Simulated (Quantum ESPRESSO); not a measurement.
# SiTe (Pm-3m) in Quantum ESPRESSO: a series of runs

One crystal, SiTe, is run at these levels: LDA, PBE, PBEsol; tasks: phonons.

Everything below comes from runs of Quantum ESPRESSO 7.5. Logs are shortened: lines on timing, memory, paths and dates and some standing lists are left out, and cuts for length are marked.

## (1) The crystal as given

It takes space group Pm-3m (No. 221, cubic). Conventional cell: a = 3.768 Å, b = 3.768 Å, c = 3.768 Å, α = 90.00°, β = 90.00°, γ = 90.00°. Around Si (site symmetry m-3m) lie 8 Te at 3.26 Å. Around Te (site symmetry m-3m) lie 8 Si at 3.26 Å.

The cell was built by a generator and needn't be a form met in nature.

## (2) Phonons, LDA

The input, pw.in:

```
&CONTROL
  calculation = 'scf'
  prefix = 'pwscf'
  outdir = './tmp'
  pseudo_dir = './pseudo'
  tprnfor = .true.
  tstress = .true.
  disk_io = 'low'
/
&SYSTEM
  ibrav = 0
  nat = 2
  ntyp = 2
  ecutwfc = 80
  nbnd = 16
  occupations = 'smearing'
  smearing = 'fd'
  degauss = 0.00367493
/
&ELECTRONS
  conv_thr = 4d-10
  electron_maxstep = 120
  mixing_beta = 0.5
/
ATOMIC_SPECIES
Si    28.0850 Si.upf
Te   127.6000 Te.upf
CELL_PARAMETERS bohr
   7.1203984646    0.0000000000    0.0000000000
   0.0000000000    7.1203984646    0.0000000000
   0.0000000000    0.0000000000    7.1203984646
ATOMIC_POSITIONS bohr
Si     0.0000000000    0.0000000000    0.0000000000
Te     3.5601992323    3.5601992323    3.5601992323
K_POINTS automatic
6 6 6 1 1 1
```

The input, relax.in:

```
&CONTROL
  calculation = 'vc-relax'
  prefix = 'pwscf'
  outdir = './tmp'
  pseudo_dir = './pseudo'
  tprnfor = .true.
  tstress = .true.
  disk_io = 'low'
  nstep = 40
  forc_conv_thr = 0.0001
  etot_conv_thr = 1d-06
/
&SYSTEM
  ibrav = 0
  nat = 2
  ntyp = 2
  ecutwfc = 80
  nbnd = 16
  occupations = 'smearing'
  smearing = 'fd'
  degauss = 0.00367493
/
&ELECTRONS
  conv_thr = 4d-10
  electron_maxstep = 120
  mixing_beta = 0.5
/
&IONS
  ion_dynamics = 'bfgs'
/
&CELL
  cell_dynamics = 'bfgs'
  press = 0
  press_conv_thr = 0.2
/
ATOMIC_SPECIES
Si    28.0850 Si.upf
Te   127.6000 Te.upf
CELL_PARAMETERS bohr
   7.1203984646    0.0000000000    0.0000000000
   0.0000000000    7.1203984646    0.0000000000
   0.0000000000    0.0000000000    7.1203984646
ATOMIC_POSITIONS bohr
Si     0.0000000000    0.0000000000    0.0000000000
Te     3.5601992323    3.5601992323    3.5601992323
K_POINTS automatic
6 6 6 1 1 1
```

The input, scf2.in:

```
&CONTROL
  calculation = 'scf'
  prefix = 'pwscf'
  outdir = './tmp'
  pseudo_dir = './pseudo'
  tprnfor = .true.
  tstress = .true.
  disk_io = 'low'
/
&SYSTEM
  ibrav = 0
  nat = 2
  ntyp = 2
  ecutwfc = 80
  nbnd = 16
  occupations = 'smearing'
  smearing = 'fd'
  degauss = 0.00367493
/
&ELECTRONS
  conv_thr = 1d-13
  electron_maxstep = 120
  mixing_beta = 0.5
  startingpot = 'file'
  startingwfc = 'file'
/
ATOMIC_SPECIES
Si    28.0850 Si.upf
Te   127.6000 Te.upf
CELL_PARAMETERS bohr
   6.5407535013    0.0000000000    0.0000000000
   0.0000000000    6.5407535013    0.0000000000
   0.0000000000    0.0000000000    6.5407535013
ATOMIC_POSITIONS bohr
Si     0.0000000000    0.0000000000    0.0000000000
Te     3.2703767506    3.2703767506    3.2703767506
K_POINTS automatic
6 6 6 1 1 1
```

The input, ph.in:

```
phonons of SiTe
&INPUTPH
  prefix = 'pwscf'
  outdir = './tmp'
  tr2_ph = 1d-18
  fildyn = 'dyn'
  niter_ph = 90
  alpha_mix(1) = 0.4
/
0.0000000000 0.0000000000 0.0000000000
```

The input, dynmat.in:

```
&INPUT
  fildyn = 'dyn'
  asr = 'crystal'
  filout = 'dynmat.disp'
  fileig = 'dynmat.eig'
/
```

Potentials or basis: PseudoDojo 0.4.1 SR LDA standard.

On the command line:

```bash
$ OMP_NUM_THREADS=1 pw.x -in pw.in > pw.out
$ OMP_NUM_THREADS=1 pw.x -in relax.in > relax.out
$ OMP_NUM_THREADS=1 pw.x -in scf2.in > scf2.out
$ OMP_NUM_THREADS=1 ph.x -in ph.in > ph.out
$ OMP_NUM_THREADS=1 dynmat.x -in dynmat.in > dynmat.out
```

pw.out:

```text
This program is part of the open-source Quantum ESPRESSO suite
     for quantum simulation of materials; please cite
[... 9 lines left out ...]
     --------------------
     sticks:   dense  smooth     PW     G-vecs:    dense   smooth      PW
     Sum        1305    1305    373                34889    34889    5377

     Using Slab Decomposition

     bravais-lattice index     =            0
     lattice parameter (alat)  =       7.1204  a.u.
     unit-cell volume          =     361.0047 (a.u.)^3
     number of atoms/cell      =            2
     number of atomic types    =            2
     number of electrons       =        20.00
     number of Kohn-Sham states=           16
     kinetic-energy cutoff     =      80.0000  Ry
     charge density cutoff     =     320.0000  Ry
     scf convergence threshold =      4.0E-10
     mixing beta               =       0.5000
     number of iterations used =            8  plain     mixing
     Exchange-correlation= SLA  PW   NOGX NOGC
                           (   1   4   0   0   0   0   0)

     celldm(1)=   7.120398  celldm(2)=   0.000000  celldm(3)=   0.000000
     celldm(4)=   0.000000  celldm(5)=   0.000000  celldm(6)=   0.000000

     crystal axes: (cart. coord. in units of alat)
               a(1) = (   1.000000   0.000000   0.000000 )
               a(2) = (   0.000000   1.000000   0.000000 )
               a(3) = (   0.000000   0.000000   1.000000 )

     reciprocal axes: (cart. coord. in units 2 pi/alat)
               b(1) = (  1.000000  0.000000  0.000000 )
               b(2) = (  0.000000  1.000000  0.000000 )
               b(3) = (  0.000000  0.000000  1.000000 )

     PseudoPot. # 1 for Si read from file:
     Si.upf
     Pseudo is Norm-conserving + core correction, Zval =  4.0
     Generated using ONCVPSP code by D. R. Hamann
     Using radial grid of 1510 points,  6 beta functions with:
                l(1) =   0
                l(2) =   0
                l(3) =   1
                l(4) =   1
                l(5) =   2
                l(6) =   2

     PseudoPot. # 2 for Te read from file:
     Te.upf
     Pseudo is Norm-conserving + core correction, Zval = 16.0
     Generated using ONCVPSP code by D. R. Hamann
     Using radial grid of 1278 points,  6 beta functions with:
                l(1) =   0
                l(2) =   0
                l(3) =   1
                l(4) =   1
                l(5) =   2
                l(6) =   2

     atomic species   valence    mass     pseudopotential
     Si                4.00    28.08500     Si( 1.00)
     Te               16.00   127.60000     Te( 1.00)

     48 Sym. Ops., with inversion, found

   Cartesian axes

     site n.     atom                  positions (alat units)
         1        Si     tau(   1) = (   0.0000000   0.0000000   0.0000000  )
         2        Te     tau(   2) = (   0.5000000   0.5000000   0.5000000  )

     number of k points=    10  Fermi-Dirac smearing, width (Ry)=  0.0037
                       cart. coord. in units 2pi/alat
        k(    1) = (   0.0833333   0.0833333   0.0833333), wk =   0.0740741
        k(    2) = (   0.0833333   0.0833333   0.2500000), wk =   0.2222222
        k(    3) = (   0.0833333   0.0833333   0.4166667), wk =   0.2222222
        k(    4) = (   0.0833333   0.2500000   0.2500000), wk =   0.2222222
        k(    5) = (   0.0833333   0.2500000   0.4166667), wk =   0.4444444
        k(    6) = (   0.0833333   0.4166667   0.4166667), wk =   0.2222222
        k(    7) = (   0.2500000   0.2500000   0.2500000), wk =   0.0740741
        k(    8) = (   0.2500000   0.2500000   0.4166667), wk =   0.2222222
        k(    9) = (   0.2500000   0.4166667   0.4166667), wk =   0.2222222
        k(   10) = (   0.4166667   0.4166667   0.4166667), wk =   0.0740741

     Dense  grid:    34889 G-vectors     FFT dimensions: (  45,  45,  45)

     Initial potential from superposition of free atoms

     starting charge      19.9993, renormalised to      20.0000
     Starting wfcs are   13 randomized atomic wfcs +    3 random wfcs

     Self-consistent Calculation

     iteration #  1     ecut=    80.00 Ry     beta= 0.50
     Davidson diagonalization with overlap
     ethr =  1.00E-02,  avg # of iterations =  4.7

     Threshold (ethr) on eigenvalues was too large:
     Diagonalizing with lowered threshold

     Davidson diagonalization with overlap
     ethr =  4.73E-05,  avg # of iterations =  7.4

     total energy              =    -217.68393183 Ry
     estimated scf accuracy    <       0.00881279 Ry

     iteration #  2     ecut=    80.00 Ry     beta= 0.50
     Davidson diagonalization with overlap
     ethr =  4.41E-05,  avg # of iterations =  2.4

     total energy              =    -217.68504521 Ry
     estimated scf accuracy    <       0.00540280 Ry

     iteration #  3     ecut=    80.00 Ry     beta= 0.50
     Davidson diagonalization with overlap
     ethr =  2.70E-05,  avg # of iterations =  1.0

     total energy              =    -217.68595730 Ry
     estimated scf accuracy    <       0.00033971 Ry
[... 19 lines left out ...]
     total energy              =    -217.68599105 Ry
     estimated scf accuracy    <       0.00000060 Ry

     iteration #  7     ecut=    80.00 Ry     beta= 0.50
     Davidson diagonalization with overlap
     ethr =  2.99E-09,  avg # of iterations =  1.3

     total energy              =    -217.68599115 Ry
     estimated scf accuracy    <          2.0E-09 Ry

     iteration #  8     ecut=    80.00 Ry     beta= 0.50
     Davidson diagonalization with overlap
     ethr =  9.99E-12,  avg # of iterations =  3.8

     End of self-consistent calculation

          k = 0.0833 0.0833 0.0833 (  4361 PWs)   bands (ev):

   -28.7466 -28.7466 -28.7376 -28.7376 -28.7376  -4.4640   2.2286   5.9381
     5.9381   7.0973  11.3695  12.0611  12.0611  12.3856  12.3856  17.7547

          k = 0.0833 0.0833 0.2500 (  4351 PWs)   bands (ev):

   -28.7465 -28.7429 -28.7384 -28.7384 -28.7375  -4.0433   1.2795   5.4714
     6.4379   7.9158   9.6898  10.9672  11.8440  12.6960  14.7762  16.9333

          k = 0.0833 0.0833 0.4167 (  4352 PWs)   bands (ev):

   -28.7464 -28.7393 -28.7393 -28.7393 -28.7374  -3.4396   0.0769   6.1462
     7.2903   7.5225   9.2548   9.4598  10.7197  13.7544  15.3701  17.2482

          k = 0.0833 0.2500 0.2500 (  4351 PWs)   bands (ev):

   -28.7447 -28.7411 -28.7394 -28.7384 -28.7384  -3.6480   1.1606   4.3091
     6.6110   7.5778   9.4243  10.5988  11.6584  14.4265  15.9227  16.1770
[... 18 lines left out ...]
   -28.7409 -28.7402 -28.7402 -28.7392 -28.7373  -2.7842   0.9575   4.4974
     5.5626   5.7612   7.9735  10.1755  11.0034  15.7033  16.6506  17.2504

          k = 0.2500 0.4167 0.4167 (  4367 PWs)   bands (ev):

   -28.7412 -28.7401 -28.7401 -28.7391 -28.7354  -2.3883   1.5548   3.8205
     4.3950   6.0928   7.8953   8.9469   9.7976  16.6384  17.9036  18.0422

          k = 0.4167 0.4167 0.4167 (  4365 PWs)   bands (ev):

   -28.7411 -28.7411 -28.7411 -28.7354 -28.7354  -2.0433   2.1291   4.6376
     4.7634   4.7634   7.0439   7.0439   8.0339  18.9794  20.2149  20.2149

     the Fermi energy is     7.9093 ev

!    total energy              =    -217.68599115 Ry
     estimated scf accuracy    <          6.6E-11 Ry
     smearing contrib. (-TS)   =      -0.00181164 Ry
     internal energy E=F+TS    =    -217.68417952 Ry

     The total energy is F=E-TS. E is the sum of the following terms:
     one-electron contribution =    -101.10199872 Ry
     hartree contribution      =      57.58187246 Ry
     xc contribution           =     -51.36295962 Ry
     ewald contribution        =    -122.80109364 Ry

     convergence has been achieved in   8 iterations

     Forces acting on atoms (cartesian axes, Ry/au):

     atom    1 type  1   force =     0.00000000    0.00000000    0.00000000
     atom    2 type  2   force =     0.00000000    0.00000000    0.00000000

     Total force =     0.000000     Total SCF correction =     0.000000

     Computing stress (Cartesian axis) and pressure

          total   stress  (Ry/bohr**3)                   (kbar)     P=      -85.21
  -0.00057923   0.00000000   0.00000000          -85.21        0.00        0.00
   0.00000000  -0.00057923   0.00000000            0.00      -85.21        0.00
   0.00000000   0.00000000  -0.00057923            0.00        0.00      -85.21

=------------------------------------------------------------------------------=
   JOB DONE.
=------------------------------------------------------------------------------=
```

It took 7.3 min on 1 thread of Intel Xeon at 2.50GHz (Skylake/Cascade Lake), shared host; peak memory 0.08 GiB.

Results:

* Free energy: -2962.1826 eV
* Relaxed volume: 20.73 Å³/atom
* Relaxed cell: a = 3.461 Å, b = 3.461 Å, c = 3.461 Å, α = 90.00°, β = 90.00°, γ = 90.00°
* Space group after relaxing (to 0.05 Å): Pm-3m (No. 221)
* Pressure after relaxing: 0.0 GPa
* Band gap on the k mesh: none (metal or under the smearing width)
* Highest phonon frequency at Γ: 81 cm⁻¹

Step by step:
```csv
step,energy change (eV),largest force (eV/Å),pressure (GPa),volume (Å³)
1,0.0000,0.0000,-8.52,53.50
2,-0.1167,0.0000,-7.77,51.20
3,-0.2605,0.0000,-6.01,47.89
4,-0.3987,0.0000,-2.80,43.20
5,-0.3970,0.0000,3.51,39.79
6,-0.4146,0.0000,-0.10,41.52
7,-0.4147,0.0000,0.01,41.46
8,-0.4147,0.0000,0.00,41.47
```

Final structure:
```
CELL_PARAMETERS angstrom
3.46122 0.00000 0.00000
0.00000 3.46122 0.00000
0.00000 0.00000 3.46122
ATOMIC_POSITIONS crystal
Si 0.00000 0.00000 0.00000
Te 0.50000 0.50000 0.50000
```

Levels at points of the mesh, in eV from the Fermi level:
```csv
k point,band 7,band 8,band 9,band 10,band 11,band 12,band 13,band 14
"(0.08, 0.08, 0.08)",-5.23,-2.76,-2.76,-0.76,3.67,3.67,4.80,5.94
```

Phonon frequencies in cm⁻¹ (negative: imaginary):
```csv
q point,frequencies
"(0.000, 0.000, 0.000)",-2 -2 -2 81 81 81
```

Optical modes at Γ, degenerate ones joined:
| cm⁻¹ | components | symmetry | active in |
| --- | --- | --- | --- |
| 81 | 3 | T1u | IR |

Caveat: the mesh is thin for the phonons of a metal; the volume moved by over 15 % at a fixed basis, so the end points are rough.

## (3) Phonons, PBE

pw.in is that of step 2.

relax.in is that of step 2.

scf2.in: that of step 2 with these lines changed.

```diff
@@ -30,8 +30,8 @@
 CELL_PARAMETERS bohr
-   6.5407535013    0.0000000000    0.0000000000
-   0.0000000000    6.5407535013    0.0000000000
-   0.0000000000    0.0000000000    6.5407535013
+   6.6601104216    0.0000000000    0.0000000000
+   0.0000000000    6.6601104216    0.0000000000
+   0.0000000000    0.0000000000    6.6601104216
 ATOMIC_POSITIONS bohr
 Si     0.0000000000    0.0000000000    0.0000000000
-Te     3.2703767506    3.2703767506    3.2703767506
+Te     3.3300552108    3.3300552108    3.3300552108
 K_POINTS automatic
```

ph.in is that of step 2.

dynmat.in is that of step 2.

Potentials or basis: PseudoDojo 0.4.1 SR PBE standard.

On the command line:

```bash
$ OMP_NUM_THREADS=1 pw.x -in pw.in > pw.out
$ OMP_NUM_THREADS=1 pw.x -in relax.in > relax.out
$ OMP_NUM_THREADS=1 pw.x -in scf2.in > scf2.out
$ OMP_NUM_THREADS=1 ph.x -in ph.in > ph.out
$ OMP_NUM_THREADS=1 dynmat.x -in dynmat.in > dynmat.out
```

pw.out:

```text
This program is part of the open-source Quantum ESPRESSO suite
     for quantum simulation of materials; please cite
[... 9 lines left out ...]
     --------------------
     sticks:   dense  smooth     PW     G-vecs:    dense   smooth      PW
     Sum        1305    1305    373                34889    34889    5377

     Using Slab Decomposition

     bravais-lattice index     =            0
     lattice parameter (alat)  =       7.1204  a.u.
     unit-cell volume          =     361.0047 (a.u.)^3
     number of atoms/cell      =            2
     number of atomic types    =            2
     number of electrons       =        20.00
     number of Kohn-Sham states=           16
     kinetic-energy cutoff     =      80.0000  Ry
     charge density cutoff     =     320.0000  Ry
     scf convergence threshold =      4.0E-10
     mixing beta               =       0.5000
     number of iterations used =            8  plain     mixing
[... 138 lines left out ...]
     ethr =  3.58E-12,  avg # of iterations =  1.5

     End of self-consistent calculation

          k = 0.0833 0.0833 0.0833 (  4361 PWs)   bands (ev):

   -28.6979 -28.6979 -28.6877 -28.6876 -28.6876  -4.1816   2.5116   6.1728
     6.1728   7.3477  11.6521  12.2949  12.2949  12.6610  12.6610  17.9608
[... 43 lines left out ...]
   -28.6911 -28.6911 -28.6911 -28.6869 -28.6869  -1.7081   2.3722   4.8782
     4.9999   4.9999   7.2696   7.2696   8.2690  19.2564  20.5011  20.5012

     the Fermi energy is     8.1533 ev

!    total energy              =    -218.07754031 Ry
     estimated scf accuracy    <          1.2E-10 Ry
     smearing contrib. (-TS)   =      -0.00180200 Ry
     internal energy E=F+TS    =    -218.07573831 Ry

     The total energy is F=E-TS. E is the sum of the following terms:
     one-electron contribution =    -100.71071909 Ry
     hartree contribution      =      57.52430971 Ry
     xc contribution           =     -52.08823529 Ry
     ewald contribution        =    -122.80109364 Ry

     convergence has been achieved in   9 iterations

     Forces acting on atoms (cartesian axes, Ry/au):

     atom    1 type  1   force =     0.00000000    0.00000000    0.00000000
     atom    2 type  2   force =     0.00000000    0.00000000    0.00000000

     Total force =     0.000000     Total SCF correction =     0.000000

     Computing stress (Cartesian axis) and pressure

          total   stress  (Ry/bohr**3)                   (kbar)     P=      -58.79
  -0.00039967   0.00000000   0.00000000          -58.79        0.00        0.00
   0.00000000  -0.00039967   0.00000000            0.00      -58.79        0.00
   0.00000000   0.00000000  -0.00039967            0.00        0.00      -58.79

=------------------------------------------------------------------------------=
   JOB DONE.
=------------------------------------------------------------------------------=
```

Run time: 7.8 min. Hardware: 1 thread of Intel Xeon at 2.50GHz (Skylake/Cascade Lake), shared host; peak memory 0.08 GiB.

Results:

| Property | Result |
| --- | --- |
| Free energy | -2967.3049 eV |
| Relaxed volume | 21.89 Å³/atom |
| Relaxed cell | a = 3.524 Å, b = 3.524 Å, c = 3.524 Å, α = 90.00°, β = 90.00°, γ = 90.00° |
| Space group after relaxing (to 0.05 Å) | Pm-3m (No. 221) |
| Pressure after relaxing | 0.0 GPa |
| Band gap on the k mesh | none (metal or under the smearing width) |
| Highest phonon frequency at Γ | 50 cm⁻¹ |

Step by step:
| step | energy change (eV) | largest force (eV/Å) | pressure (GPa) | volume (Å³) |
| --- | --- | --- | --- | --- |
| 1 | 0.0000 | 0.0000 | -5.88 | 53.50 |
| 2 | -0.0555 | 0.0000 | -5.30 | 51.91 |
| 3 | -0.1240 | 0.0000 | -4.07 | 49.59 |
| 4 | -0.1893 | 0.0000 | -2.27 | 46.23 |
| 5 | -0.2028 | 0.0000 | 1.87 | 42.59 |
| 6 | -0.2089 | 0.0000 | -0.50 | 44.16 |
| 7 | -0.2095 | 0.0000 | -0.05 | 43.82 |
| 8 | -0.2095 | 0.0000 | 0.00 | 43.78 |

Final structure:
```
Si Te
1.0
     3.52438    0.00000    0.00000
     0.00000    3.52438    0.00000
     0.00000    0.00000    3.52438
Si Te
1 1
Direct
  0.00000 0.00000 0.00000
  0.50000 0.50000 0.50000
```

Levels at points of the mesh, in eV from the Fermi level:
| k point | band 6 | band 7 | band 8 | band 9 | band 10 | band 11 | band 12 | band 13 | band 14 | band 15 |
| --- | --- | --- | --- | --- | --- | --- | --- | --- | --- | --- |
| (0.08, 0.08, 0.08) | -13.79 | -5.21 | -2.54 | -2.54 | -0.73 | 3.79 | 3.79 | 4.60 | 5.71 | 5.71 |

Phonon frequencies in cm⁻¹ (negative: imaginary):
| q point | frequencies |
| --- | --- |
| (0.000, 0.000, 0.000) | -3 -3 -3 50 50 50 |

Optical modes at Γ, degenerate ones joined:
```
cm⁻¹  components  symmetry  active in
  50           3       T1u         IR
```

Caveat: the mesh is thin for the phonons of a metal; the volume moved by over 15 % at a fixed basis, so the end points are rough. The run has no spin-orbit coupling, so splittings on Te are missing.

[end of part 1 of 2]
